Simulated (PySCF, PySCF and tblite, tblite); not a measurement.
**C₃H₈O₂Si₂: conformers and averaged spectra**

Which conformers does C₃H₈O₂Si₂ (`C=C[SiH2]O[SiH2]C=O`) populate, and what do their averaged NMR parameters look like?

Computed with tblite 0.8.0 (tight binding) and PySCF 2.14.0 (DFT, with response routines of our own); each step states its level. Atoms count from 0 throughout.

## 1. The starting structure

15 atoms, charge 0, multiplicity 1; geometry from: MMFF94s geometry.

Bonds of the start (Å): C0–C1 1.33, C0–H7 1.08, C0–H8 1.09, C1–H9 1.09, C1–Si2 1.83, C5–H14 1.10, C5–O6 1.22, O3–Si4 1.67, Si2–H10 1.48, Si2–H11 1.48, Si2–O3 1.67, Si4–C5 1.88, Si4–H12 1.49, Si4–H13 1.48.

## 2. GFN2-xTB relaxation, conformer 1

What the job is given:

```
{"job": {"xc": "GFN2-xTB", "basis": "xTB", "kind": "relax"}, "charge": 0, "multiplicity": 1}
C      2.617800     0.845800    -0.930800
C      2.501900    -0.141600    -0.048000
Si     1.008400    -0.649000     0.882500
O     -0.386400    -0.147800     0.107600
Si    -2.027600    -0.259500     0.365000
C     -3.035200     0.537300    -1.014100
O     -4.248500     0.592400    -0.922500
H      3.563900     1.063400    -1.412400
H      1.770400     1.474200    -1.200700
H      3.374800    -0.746900     0.203400
H      1.030800    -0.056900     2.234900
H      0.975800    -2.123400     1.010600
H     -2.367500    -1.699000     0.501200
H     -2.314100     0.372600     1.669400
H     -2.469000     0.946500    -1.865200
```

The run is started by

```
> OMP_NUM_THREADS=1 python ens_run.py task.json out
```

The driver reads the study from task.json and runs its stages one after another.

Output:

```text
step      E/eV     max force
  0    -601.49812    1.822
  1    -601.58054    1.534
  2    -601.61695    0.805
  3    -601.63135    0.314
  4    -601.64209    0.267
  5    -601.64679    0.311
  6    -601.65209    0.230
  7    -601.65709    0.262
  8    -601.66082    0.204
  9    -601.66329    0.120
 10    -601.66459    0.106
 11    -601.66561    0.116
 12    -601.66679    0.104
 13    -601.66816    0.090
 14    -601.66943    0.097
 15    -601.67056    0.096
 16    -601.67183    0.124
 17    -601.67343    0.124
 18    -601.67515    0.114
 19    -601.67696    0.149
 20    -601.67929    0.191
 21    -601.68271    0.214
 22    -601.68752    0.219
 23    -601.69328    0.215
 24    -601.69860    0.194
 25    -601.70217    0.183
 26    -601.70455    0.119
 27    -601.70684    0.132
 28    -601.70950    0.143
 29    -601.71199    0.126
 30    -601.71334    0.347
 31    -601.71502    0.079
 32    -601.71617    0.153
 33    -601.71775    0.210
 34    -601.72016    0.261
 35    -601.72392    0.255
 36    -601.72862    0.145
 37    -601.73294    0.129
 38    -601.73631    0.160
 39    -601.73886    0.633
 40    -601.74361    0.335
 41    -601.74839    0.175
 42    -601.75451    0.156
 43    -601.75574    0.134
 44    -601.75728    0.103
 45    -601.75873    0.071
 46    -601.75940    0.053
 47    -601.75975    0.040
 48    -601.75975    0.040
 49    -601.75988    0.041
 50    -601.76028    0.052
 51    -601.76056    0.043
 52    -601.76078    0.040
 53    -601.76109    0.060
 54    -601.76146    0.063
 55    -601.76189    0.076
 56    -601.76225    0.046
 57    -601.76248    0.036
 58    -601.76264    0.035
 59    -601.76283    0.045
 60    -601.76309    0.057
 61    -601.76338    0.047
 62    -601.76363    0.038
 63    -601.76382    0.039
 64    -601.76399    0.036
 65    -601.76413    0.031
 66    -601.76423    0.023
 67    -601.76430    0.027
 68    -601.76435    0.029
 69    -601.76441    0.024
 70    -601.76448    0.024
 71    -601.76456    0.030
 72    -601.76466    0.028
 73    -601.76479    0.033
 74    -601.76490    0.028
 75    -601.76496    0.017
 76    -601.76500    0.014
 77    -601.76503    0.016
 78    -601.76506    0.022
 79    -601.76511    0.023
 80    -601.76515    0.017
 81    -601.76519    0.017
 82    -601.76522    0.022
 83    -601.76526    0.016
 84    -601.76530    0.016
 85    -601.76533    0.014
 86    -601.76536    0.021
 87    -601.76540    0.023
 88    -601.76545    0.019
 89    -601.76550    0.017
 90    -601.76556    0.019
 91    -601.76561    0.020
 92    -601.76565    0.017
 93    -601.76569    0.017
 94    -601.76574    0.026
 95    -601.76584    0.038
 96    -601.76602    0.055
 97    -601.76627    0.059
 98    -601.76649    0.035
 99    -601.76663    0.025
100    -601.76672    0.026
101    -601.76681    0.030
102    -601.76691    0.033
103    -601.76700    0.030
104    -601.76706    0.020
105    -601.76714    0.024
106    -601.76721    0.026
107    -601.76727    0.021
108    -601.76730    0.019
109    -601.76732    0.013
110    -601.76736    0.017
111    -601.76740    0.018
112    -601.76745    0.016
113    -601.76749    0.020
114    -601.76753    0.015
115    -601.76758    0.026
116    -601.76765    0.025
117    -601.76771    0.015
118    -601.76774    0.015
119    -601.76776    0.012
120    -601.76781    0.019
121    -601.76789    0.025
122    -601.76800    0.032
123    -601.76811    0.034
124    -601.76820    0.033
125    -601.76827    0.023
126    -601.76834    0.022
127    -601.76844    0.033
128    -601.76855    0.034
129    -601.76865    0.068
130    -601.76882    0.047
131    -601.76904    0.042
132    -601.76932    0.030
133    -601.76944    0.091
134    -601.76960    0.040
135    -601.76975    0.026
136    -601.76988    0.024
137    -601.77004    0.033
138    -601.77023    0.043
139    -601.77049    0.048
140    -601.77075    0.048
141    -601.77091    0.052
142    -601.77101    0.030
143    -601.77113    0.028
144    -601.77129    0.029
145    -601.77142    0.034
146    -601.77160    0.029
147    -601.77172    0.021
148    -601.77184    0.026
149    -601.77196    0.028
150    -601.77208    0.050
151    -601.77220    0.032
152    -601.77232    0.023
153    -601.77240    0.022
154    -601.77251    0.028
155    -601.77268    0.037
156    -601.77285    0.043
157    -601.77301    0.032
158    -601.77319    0.045
159    -601.77342    0.037
160    -601.77371    0.042
161    -601.77394    0.060
162    -601.77428    0.048
163    -601.77458    0.039
164    -601.77503    0.037
165    -601.77541    0.043
166    -601.77593    0.063
167    -601.77672    0.067
168    -601.77740    0.100
169    -601.77814    0.172
170    -601.77981    0.081
171    -601.78117    0.075
172    -601.78236    0.081
173    -601.78342    0.084
174    -601.78456    0.069
175    -601.78539    0.092
176    -601.78670    0.074
177    -601.78793    0.090
178    -601.78992    0.098
179    -601.79165    0.098
180    -601.79339    0.105
181    -601.79482    0.111
182    -601.79564    0.093
183    -601.79539    0.121
184    -601.79682    0.092
185    -601.79737    0.048
186    -601.79787    0.075
187    -601.79858    0.062
188    -601.79879    0.045
189    -601.79896    0.043
190    -601.79908    0.021
191    -601.79914    0.018
192    -601.79921    0.019
193    -601.79926    0.028
194    -601.79932    0.026
195    -601.79939    0.016
196    -601.79943    0.022
197    -601.79946    0.016
198    -601.79948    0.014
199    -601.79951    0.015
200    -601.79955    0.020
201    -601.79959    0.017
202    -601.79963    0.016
203    -601.79967    0.018
204    -601.79971    0.018
205    -601.79974    0.015
206    -601.79976    0.009
207    -601.79978    0.009
208    -601.79979    0.011
209    -601.79980    0.012
210    -601.79984    0.016
211    -601.79988    0.018
212    -601.79992    0.014
213    -601.79996    0.012
214    -601.79999    0.015
215    -601.80004    0.016
216    -601.80010    0.017
217    -601.80016    0.016
218    -601.80022    0.015
219    -601.80027    0.018
220    -601.80033    0.016
221    -601.80038    0.018
222    -601.80042    0.026
223    -601.80046    0.019
224    -601.80050    0.014
225    -601.80053    0.012
226    -601.80056    0.013
227    -601.80057    0.012
228    -601.80058    0.009
229    -601.80059    0.009
230    -601.80060    0.007
231    -601.80061    0.009
232    -601.80062    0.008
233    -601.80063    0.007
234    -601.80064    0.006
235    -601.80064    0.008
236    -601.80066    0.007
237    -601.80067    0.010
238    -601.80069    0.011
239    -601.80072    0.020
240    -601.80076    0.027
241    -601.80081    0.027
242    -601.80087    0.025
243    -601.80094    0.017
244    -601.80099    0.021
245    -601.80104    0.024
246    -601.80108    0.017
247    -601.80113    0.020
248    -601.80119    0.021
249    -601.80128    0.033
250    -601.80141    0.039
251    -601.80157    0.035
252    -601.80172    0.033
253    -601.80182    0.036
254    -601.80190    0.064
255    -601.80198    0.021
256    -601.80205    0.026
257    -601.80210    0.031
258    -601.80213    0.017
259    -601.80216    0.012
260    -601.80217    0.013
261    -601.80219    0.015
262    -601.80220    0.009
263    -601.80221    0.012
264    -601.80223    0.013
265    -601.80224    0.007
266    -601.80225    0.007
267    -601.80225    0.005
268    -601.80226    0.005
269    -601.80226    0.006
270    -601.80226    0.005
271    -601.80227    0.005
272    -601.80227    0.004
```

Wall time 1.4 s (1 thread of Arm Neoverse V2, shared host).

Gain 0.304 eV; displacement 1.15 Å root mean square.

**GFN2-xTB relaxation, conformer 2**

What the job is given:

```
{"job": {"xc": "GFN2-xTB", "basis": "xTB", "kind": "relax"}, "charge": 0, "multiplicity": 1}
C      2.488500    -0.182100     1.114800
C      1.709900    -0.620700     0.100900
Si     0.881200     0.390900    -1.155900
O     -0.540500     1.056400    -0.596900
Si    -2.067300     0.512100    -0.204100
C     -2.138800    -1.161300     0.630700
O     -1.585800    -2.119200     0.106500
H      2.935400    -0.872400     1.821300
H      2.688700     0.873900     1.271200
H      1.532500    -1.691500     0.003200
H      0.580200    -0.422500    -2.362800
H      1.763600     1.501800    -1.561000
H     -2.699500     1.536300     0.678800
H     -2.873600     0.513000    -1.460200
H     -2.679100    -1.201500     1.591500
```

Output:

```text
step      E/eV     max force
  0    -601.30574    2.574
  1    -601.46096    1.938
  2    -601.53824    0.720
  3    -601.56474    0.627
  4    -601.58659    0.443
  5    -601.59862    0.331
  6    -601.61390    0.407
  7    -601.62440    0.369
  8    -601.63838    0.354
  9    -601.64894    0.357
 10    -601.65753    0.257
 11    -601.66367    0.202
 12    -601.66840    0.193
 13    -601.67222    0.151
 14    -601.67445    0.127
 15    -601.67588    0.102
 16    -601.67755    0.114
 17    -601.67935    0.098
 18    -601.68093    0.112
 19    -601.68230    0.105
 20    -601.68386    0.120
 21    -601.68599    0.143
 22    -601.68871    0.134
 23    -601.69156    0.134
 24    -601.69416    0.127
 25    -601.69669    0.142
 26    -601.69927    0.134
 27    -601.70171    0.136
 28    -601.70414    0.138
 29    -601.70691    0.138
 30    -601.71015    0.155
 31    -601.71371    0.173
 32    -601.71736    0.188
 33    -601.72117    0.256
 34    -601.72497    0.347
 35    -601.72499    0.501
 36    -601.72934    0.235
 37    -601.73092    0.085
 38    -601.73209    0.090
 39    -601.73424    0.107
 40    -601.73565    0.095
 41    -601.73723    0.074
 42    -601.73810    0.058
 43    -601.73877    0.058
 44    -601.73952    0.072
 45    -601.74039    0.089
 46    -601.74113    0.071
 47    -601.74164    0.067
 48    -601.74210    0.078
 49    -601.74254    0.066
 50    -601.74317    0.065
 51    -601.74347    0.053
 52    -601.74384    0.044
 53    -601.74424    0.050
 54    -601.74489    0.064
 55    -601.74566    0.078
 56    -601.74631    0.049
 57    -601.74666    0.054
 58    -601.74687    0.040
 59    -601.74687    0.040
 60    -601.74698    0.030
 61    -601.74739    0.049
 62    -601.74749    0.064
 63    -601.74759    0.034
 64    -601.74771    0.026
 65    -601.74779    0.032
 66    -601.74790    0.030
 67    -601.74797    0.025
 68    -601.74804    0.024
 69    -601.74814    0.036
 70    -601.74829    0.045
 71    -601.74846    0.050
 72    -601.74861    0.040
 73    -601.74874    0.031
 74    -601.74887    0.045
 75    -601.74904    0.053
 76    -601.74925    0.050
 77    -601.74951    0.043
 78    -601.74981    0.048
 79    -601.75016    0.057
 80    -601.75056    0.071
 81    -601.75104    0.072
 82    -601.75166    0.078
 83    -601.75246    0.091
 84    -601.75333    0.095
 85    -601.75408    0.074
 86    -601.75466    0.053
 87    -601.75519    0.077
 88    -601.75566    0.098
 89    -601.75636    0.103
 90    -601.75703    0.069
 91    -601.75770    0.056
 92    -601.75815    0.072
 93    -601.75931    0.090
 94    -601.76042    0.106
 95    -601.76112    0.123
 96    -601.76157    0.104
 97    -601.76217    0.052
 98    -601.76273    0.052
 99    -601.76324    0.054
100    -601.76361    0.047
101    -601.76395    0.047
102    -601.76443    0.052
103    -601.76521    0.056
104    -601.76621    0.079
105    -601.76664    0.070
106    -601.76710    0.136
107    -601.76761    0.042
108    -601.76792    0.035
109    -601.76826    0.069
110    -601.76862    0.066
111    -601.76907    0.079
112    -601.76955    0.057
113    -601.77003    0.050
114    -601.77047    0.050
115    -601.77084    0.046
116    -601.77115    0.044
117    -601.77137    0.038
118    -601.77152    0.029
119    -601.77163    0.028
120    -601.77177    0.053
121    -601.77200    0.050
122    -601.77249    0.072
123    -601.77292    0.050
124    -601.77333    0.047
125    -601.77364    0.057
126    -601.77387    0.052
127    -601.77412    0.044
128    -601.77440    0.064
129    -601.77468    0.047
130    -601.77493    0.044
131    -601.77530    0.044
132    -601.77547    0.040
133    -601.77562    0.023
134    -601.77573    0.023
135    -601.77584    0.022
136    -601.77593    0.022
137    -601.77602    0.026
138    -601.77613    0.025
139    -601.77625    0.036
140    -601.77635    0.024
141    -601.77643    0.032
142    -601.77649    0.025
143    -601.77658    0.019
144    -601.77663    0.026
145    -601.77673    0.029
146    -601.77685    0.029
147    -601.77699    0.030
148    -601.77710    0.021
149    -601.77717    0.015
150    -601.77721    0.017
151    -601.77726    0.018
152    -601.77732    0.021
153    -601.77736    0.021
154    -601.77740    0.014
155    -601.77743    0.014
156    -601.77745    0.012
157    -601.77747    0.012
158    -601.77750    0.010
159    -601.77752    0.014
160    -601.77754    0.016
161    -601.77756    0.017
162    -601.77760    0.014
163    -601.77765    0.019
164    -601.77771    0.021
165    -601.77777    0.019
166    -601.77783    0.016
167    -601.77787    0.016
168    -601.77792    0.017
169    -601.77797    0.021
170    -601.77804    0.021
171    -601.77811    0.018
172    -601.77816    0.018
173    -601.77821    0.017
174    -601.77825    0.029
175    -601.77828    0.020
176    -601.77830    0.013
177    -601.77832    0.012
178    -601.77833    0.024
179    -601.77835    0.009
180    -601.77835    0.006
181    -601.77836    0.007
182    -601.77837    0.008
183    -601.77838    0.007
184    -601.77839    0.006
185    -601.77839    0.006
186    -601.77840    0.007
187    -601.77840    0.005
188    -601.77840    0.004
```

Run time: 0.99 s. Hardware: 1 thread of Arm Neoverse V2, shared host.

Gain 0.473 eV; displacement 0.65 Å root mean square.

GFN2-xTB relaxation, conformer 3:

What the job is given:

```
{"job": {"xc": "GFN2-xTB", "basis": "xTB", "kind": "relax"}, "charge": 0, "multiplicity": 1}
C      1.666300     1.431100     0.128500
C      2.182500     0.202200     0.103700
Si     1.224500    -1.361600    -0.315700
O     -0.375500    -1.150700    -0.041000
Si    -1.878300    -0.665900     0.226300
C     -2.261200     0.907000    -0.807900
O     -1.443100     1.536000    -1.433400
H      2.259400     2.301400     0.368900
H      0.622200     1.622000    -0.106500
H      3.244300     0.073100     0.329500
H      1.587500    -2.455400     0.591200
H      1.332000    -1.732300    -1.727500
H     -2.773900    -1.728700    -0.225200
H     -2.030800    -0.312300     1.637300
H     -3.320100     1.254600    -0.812800
```

Output:

```text
step      E/eV     max force
  0    -601.76311    0.368
  1    -601.76612    0.243
  2    -601.76773    0.127
  3    -601.76840    0.072
  4    -601.76858    0.066
  5    -601.76869    0.028
  6    -601.76873    0.013
  7    -601.76875    0.012
  8    -601.76876    0.012
  9    -601.76877    0.008
 10    -601.76877    0.005
 11    -601.76878    0.005
 12    -601.76878    0.009
 13    -601.76878    0.009
 14    -601.76879    0.005
 15    -601.76879    0.004
 16    -601.76879    0.006
 17    -601.76880    0.008
 18    -601.76880    0.008
 19    -601.76880    0.005
 20    -601.76881    0.005
 21    -601.76881    0.005
 22    -601.76881    0.005
 23    -601.76881    0.004
```

Run time: 0.11 s. Hardware: 1 thread of Arm Neoverse V2, shared host.

Gain 0.006 eV; displacement 0.01 Å root mean square.

[end of part 1 of 3]
